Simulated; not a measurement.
# Zn4Se3S: from a guess to a relaxed structure

The task: take a trial cell of Zn4Se3S to zero force and stress.

Computed with an electronic-structure code (DFT PBE, scalar-relativistic, plane waves, PAW, unless a step's input says otherwise).

## Step 1: The system as given

It takes space group P-4m2 (No. 115, tetragonal). Conventional cell: a = 3.894 Å, b = 3.894 Å, c = 11.014 Å, α = 90.00°, β = 90.00°, γ = 90.00°. Zn (site symmetry 2mm) has 4 Se at 2.38 Å as nearest neighbours. Around Zn (site symmetry 2mm) lie 2 Se at 2.38 Å and 2 S at 2.38 Å. Se (site symmetry 2mm) is surrounded by 4 Zn at 2.38 Å. Around Se (site symmetry -4m2) lie 4 Zn at 2.38 Å. S (site symmetry -4m2) is surrounded by 4 Zn at 2.38 Å.

As a file:

```
Zn Se S
1.0
     3.89404    0.00000    0.00000
     0.00000    3.89404    0.00000
     0.00000    0.00000   11.01401
Zn Se S
4 3 1
Direct
  0.50000 0.00000 0.12500
  0.00000 0.50000 0.37500
  0.50000 0.00000 0.62500
  0.00000 0.50000 0.87500
  0.00000 0.00000 0.75000
  0.50000 0.50000 0.00000
  0.00000 0.00000 0.25000
  0.50000 0.50000 0.50000
```

The start is an ordering of an alloy on its end members' structure types: elements ordered on the sites of the ZnS type, S/Se on S (P-4m2, No. 115).

## Step 2: A first look at the guess

Contents of input.yaml:

```yaml
crystal:
  lattice:
    - [3.8940405, 0.0, 0.0]
    - [0.0, 3.8940405, 0.0]
    - [0.0, 0.0, 11.01400978]
  atoms:
    - { symbol: Zn, position: [0.5, 0.0, 0.125] }
    - { symbol: Zn, position: [0.0, 0.5, 0.375] }
    - { symbol: Zn, position: [0.5, 0.0, 0.625] }
    - { symbol: Zn, position: [0.0, 0.5, 0.875] }
    - { symbol: Se, position: [0.0, 0.0, 0.75] }
    - { symbol: Se, position: [0.5, 0.5, 0.0] }
    - { symbol: Se, position: [0.0, 0.0, 0.25] }
    - { symbol: S, position: [0.5, 0.5, 0.5] }
basis:
  ecutwfc: 420
kpoints:
  mp_grid: { grid: [4, 4, 2] }
hamiltonian:
  xc: pbe
scf:
  occupations: { method: gaussian, width: 0.1 }
  lower_state_search: "off"
output:
  forces: true
  stress: true
  eigenvalues: true
```

The run is started by

```bash
$ dft run input.yaml --threads 1 --pin off --max-ram 2560MiB --backend cpu --events-out ev --progress --plain --runs-dir out
```

Standard output:

```text
Warning: RAYON_NUM_THREADS=1 ignored (pool sized by the plan → 1); use --threads N
Engine: dft, x86_64-unknown-linux-gnu
Pseudopotentials: kind: paw
Pseudopotential: Zn, paw, valence charge 12, recommended cutoff 420 eV (normal), Zn.paw
Pseudopotential: Se, paw, valence charge 16, recommended cutoff 420 eV (normal), Se.paw
Pseudopotential: S, paw, valence charge 6, recommended cutoff 420 eV (normal), S.paw
Functional definition: PBE
  parameter kappa = 0.804
  parameter beta = 0.06672455060314922
  exchange = pbe_x(kappa = kappa, mu = beta*pi^2/3)
  correlation = pbe_c(beta = beta)
Crystal: 8 atoms, lattice volume = 167.012 Å³
Basis set: ecut = 420 eV, 3325 PW (Γ), exchange–correlation on 54×54×150 points (8 copies of the dense FFT grid, shifted against one another)
Bands: 62, of which v1, the nominal top of the filled ones, is band 51 counted from 1 (50 counted from 0)
Symmetry: 8 space group operations
Space group: P-4m2 (ITA 115), of the structure as read, at distance tolerance 5.5e-5 Å
k-points: 12 of 32
Non-local potential: Zn, projectors of the file, l = 0: 2, l = 1: 2, l = 2: 3, l = 3: 1
Non-local potential: Se, projectors of the file, l = 0: 2, l = 1: 2, l = 2: 3, l = 3: 1
Non-local potential: S, projectors of the file, l = 0: 2, l = 1: 2, l = 2: 2
PAW form: soft (Blöchl's): semilocal exchange-correlation on the pseudo side does not see the compensation charge
PAW one-centre angular grid: Zn, 590 points (default); XC on 64 Gauss nodes
PAW one-centre angular grid: Se, 590 points (default); XC on 64 Gauss nodes
PAW one-centre angular grid: S, 110 points (default); XC on 64 Gauss nodes
Initial density: superposition of atomic densities (neutral atoms: chi_scale 0, normalization atom), corrected by the library's trained network
Initial wavefunctions: pseudopotential atomic-orbital guess
Functional: x = pbe(κ = 0.804, μ = 0.2195149727645171), c = pbe(β = 0.06672455060314922)
SCF iter   1: F=—  HF=-30590.853908 eV  |F-HF|=—  |Δ(HF+E_count)|=         —  Δρ=5.54e-4  dr2=4.47e-4  ethr=1.77e-3  ⟨swp⟩=7.8  Hψ=3199  notcnv=0
preconditioner: auto → Resta (q_TF=auto, 2.513 Å⁻¹)  ε∞=5.7  [insulator: Δε(μ)=1.686 eV  Ē_g=11.297 eV  σ=0.100 eV  W_gap=1.00  n_scr=48 (ndim 8)  ℏωp=24.4 eV  f_vac=0.080  D(μ)=0.00/eV (n_scr^D=0)  ε∞_Penn≈5.7]
SCF iter   2: F=—  HF=-30590.854140 eV  |F-HF|=—  |Δ(HF+E_count)|=   2.32e-4  Δρ=4.37e-4  dr2=3.09e-4  ethr=4.38e-7  ⟨swp⟩=2.2  Hψ=1542  notcnv=0
SCF iter   3: F=—  HF=-30590.854130 eV  |F-HF|=—  |Δ(HF+E_count)|=   1.03e-5  Δρ=1.98e-4  dr2=6.54e-5  ethr=3.03e-7  ⟨swp⟩=2.0  Hψ=1293  notcnv=0
automatic band count: iteration 3 solves 59 bands in place of 62: the levels show a gap, and the empty bands left out lie too high to hold charge; the band table lists the bands solved (type scf.n_extra_bands for more)
SCF iter   4: F=—  HF=-30590.854006 eV  |F-HF|=—  |Δ(HF+E_count)|=   1.24e-4  Δρ=8.44e-5  dr2=1.08e-5  ethr=6.41e-8  ⟨swp⟩=2.0  Hψ=929  notcnv=0
SCF iter   5: F=—  HF=-30590.854015 eV  |F-HF|=—  |Δ(HF+E_count)|=   8.82e-6  Δρ=5.58e-5  dr2=3.55e-6  ethr=1.06e-8  ⟨swp⟩=2.0  Hψ=1102  notcnv=0
SCF iter   6: F=—  HF=-30590.854015 eV  |F-HF|=—  |Δ(HF+E_count)|=   1.09e-7  Δρ=2.31e-5  dr2=9.97e-7  ethr=3.48e-9  ⟨swp⟩=2.1  Hψ=1067  notcnv=0
SCF iter   7: F=-30590.854015 eV  HF=-30590.854015 eV  |F-HF|=5.18e-8  |Δ(HF+E_count)|=   7.88e-8  Δρ=6.43e-6  dr2=7.26e-8  ethr=9.80e-11  ⟨swp⟩=6.5  Hψ=3654  notcnv=0
SCF 1 converged in 7 iterations: F = -30590.854015 eV  dr2 = 7.26e-8
SCF converged after 7 iterations
Free energy (F): -30590.854015 eV
Harris-Foulkes:  -30590.854015 eV  (|F-HF|=5.18e-8)
Internal energy: -30590.854015 eV  (E = F + TS)
E sigma→0 (E₀):  -30590.854015 eV
Fermi energy:    8.146670 eV
--- Per-component energies (eV) ---
  E_band       = -1085.129192
  E_kinetic    = 994.499857
  E_local      = -15691.302626  (includes V_loc(G=0)·N_el)
  E_nonlocal   = 695.586476
  E_hartree    = 7221.022902
  E_xc         = -962.187906
  E_vxc        = -594.813467  (∫ρ·V_xc dr)
  E_paw        = -13643.589820  (= ΣΔE_a)
  E_vpaw       = -931.131892  (= ΣTr[D̂ρ^β])
  E_aug_tail   = -0.003089  (compensation charges beyond the density's cutoff)
  E_ewald      = -9204.879808
  E_smearing   = -0.000000  (= −TS)
  E_closure    = -0.000000  (closes the sum)
  Σ components = -30590.854015   (vs F -30590.854015, Δ=0.00e0)
--- Forces (eV/Å), atoms counted from 1 ---
  atom   1  Zn     0.00000000     0.00000000     0.01349625
  atom   2  Zn     0.00000000     0.00000000     0.77727790
  atom   3  Zn     0.00000000     0.00000000    -0.77727790
  atom   4  Zn     0.00000000     0.00000000    -0.01349625
  atom   5  Se     0.00000000     0.00000000    -0.12324281
  atom   6  Se     0.00000000     0.00000000     0.00000000
  atom   7  Se    -0.00000000     0.00000000     0.12324281
  atom   8  S      0.00000000     0.00000000     0.00000000
  max |Σ_I F_I| component: 6.94e-17 eV/Å
--- Stress (GPa, compression-positive) ---
        6.456246       0.000000      -0.000000
        0.000000       6.456246       0.000000
       -0.000000       0.000000       5.956814
  P = ⅓ Tr σ = 6.2898 GPa (62.898 kbar)
--- Band table (eV; the first three rows and the last of 12) ---
  k-point 0: bands = ["-39.6506", "-39.6506", "-39.6472", "-39.6462", "-39.6408", "-39.6408", "-39.6406", "-39.6406", "-39.6406", "-39.6368", "-39.6368", "-39.6364", "-39.6364", "-39.6302", "-39.6302", "-6.3608", "-5.8676", "-5.6182", "-4.9615", "0.4636", "0.5109", "0.5371", "0.5371", "0.5387", "0.6760", "0.6760", "0.7158", "0.7697", "0.7697", "0.9337", "0.9358", "0.9358", "0.9624", "0.9925", "1.0044", "1.0988", "1.1427", "1.1746", "1.2625", "2.3546", "4.3821", "4.4378", "4.9046", "4.9046", "5.8703", "5.8703", "5.9855", "5.9855", "7.2801", "7.3001", "7.3001", "8.9890", "10.2487", "10.8751", "11.2970", "11.3480", "11.4987", "11.6565", "13.2160"]
  k-point 1: bands = ["-39.6506", "-39.6506", "-39.6472", "-39.6462", "-39.6408", "-39.6408", "-39.6406", "-39.6406", "-39.6406", "-39.6368", "-39.6368", "-39.6364", "-39.6364", "-39.6302", "-39.6302", "-6.2991", "-6.0601", "-5.4029", "-5.0477", "0.4650", "0.5229", "0.5287", "0.5427", "0.5427", "0.6499", "0.6499", "0.7171", "0.8093", "0.8093", "0.9161", "0.9161", "0.9450", "0.9626", "0.9923", "1.0317", "1.0827", "1.1430", "1.1481", "1.1744", "2.9838", "3.1037", "5.1773", "5.1773", "5.1963", "5.1963", "6.0060", "6.0404", "6.7454", "6.7454", "6.9183", "6.9183", "10.2931", "10.4109", "10.4942", "10.5576", "11.2048", "11.2170", "12.4299", "12.4996"]
  k-point 2: bands = ["-39.6507", "-39.6506", "-39.6470", "-39.6461", "-39.6409", "-39.6408", "-39.6406", "-39.6406", "-39.6405", "-39.6367", "-39.6366", "-39.6364", "-39.6363", "-39.6303", "-39.6303", "-6.0734", "-5.6919", "-5.4791", "-4.9504", "0.5487", "0.5568", "0.5686", "0.6000", "0.6477", "0.6597", "0.7286", "0.7528", "0.7891", "0.8246", "0.8836", "0.9433", "0.9584", "0.9650", "0.9905", "1.0626", "1.1213", "1.1310", "1.1499", "1.3689", "2.3333", "3.1016", "3.1388", "3.9420", "5.0464", "5.3342", "5.9968", "6.0211", "6.0572", "6.1941", "6.3314", "7.0841", "10.7165", "10.9506", "10.9578", "11.0488", "12.9551", "13.0793", "13.2011", "13.2380"]
  k-point 11: bands = ["-39.6507", "-39.6507", "-39.6465", "-39.6459", "-39.6409", "-39.6409", "-39.6408", "-39.6407", "-39.6407", "-39.6363", "-39.6363", "-39.6360", "-39.6360", "-39.6304", "-39.6304", "-5.1953", "-5.1725", "-5.1723", "-4.6779", "0.5543", "0.5543", "0.6909", "0.6909", "0.7744", "0.8231", "0.8533", "0.8575", "0.8575", "0.9556", "0.9556", "0.9764", "1.0508", "1.0508", "1.1393", "1.1393", "1.2470", "1.3260", "1.3460", "1.4054", "2.2730", "2.2730", "2.4532", "2.4532", "4.5670", "4.5717", "4.5717", "4.6114", "4.6347", "4.6347", "4.6356", "4.6403", "11.0412", "11.1653", "11.1784", "11.3669", "11.6707", "11.6707", "11.8591", "11.8591"]
```

Run time: 18 s. Hardware: 1 thread of AMD EPYC (Zen 3), shared host; peak memory 0.43 GiB.

Read-out: pressure 6.3 GPa, largest force 0.78 eV/Å, gap on this mesh 1.69 eV. A guess like this is first relaxed loosely on the coarse mesh.

[end of part 1 of 3]
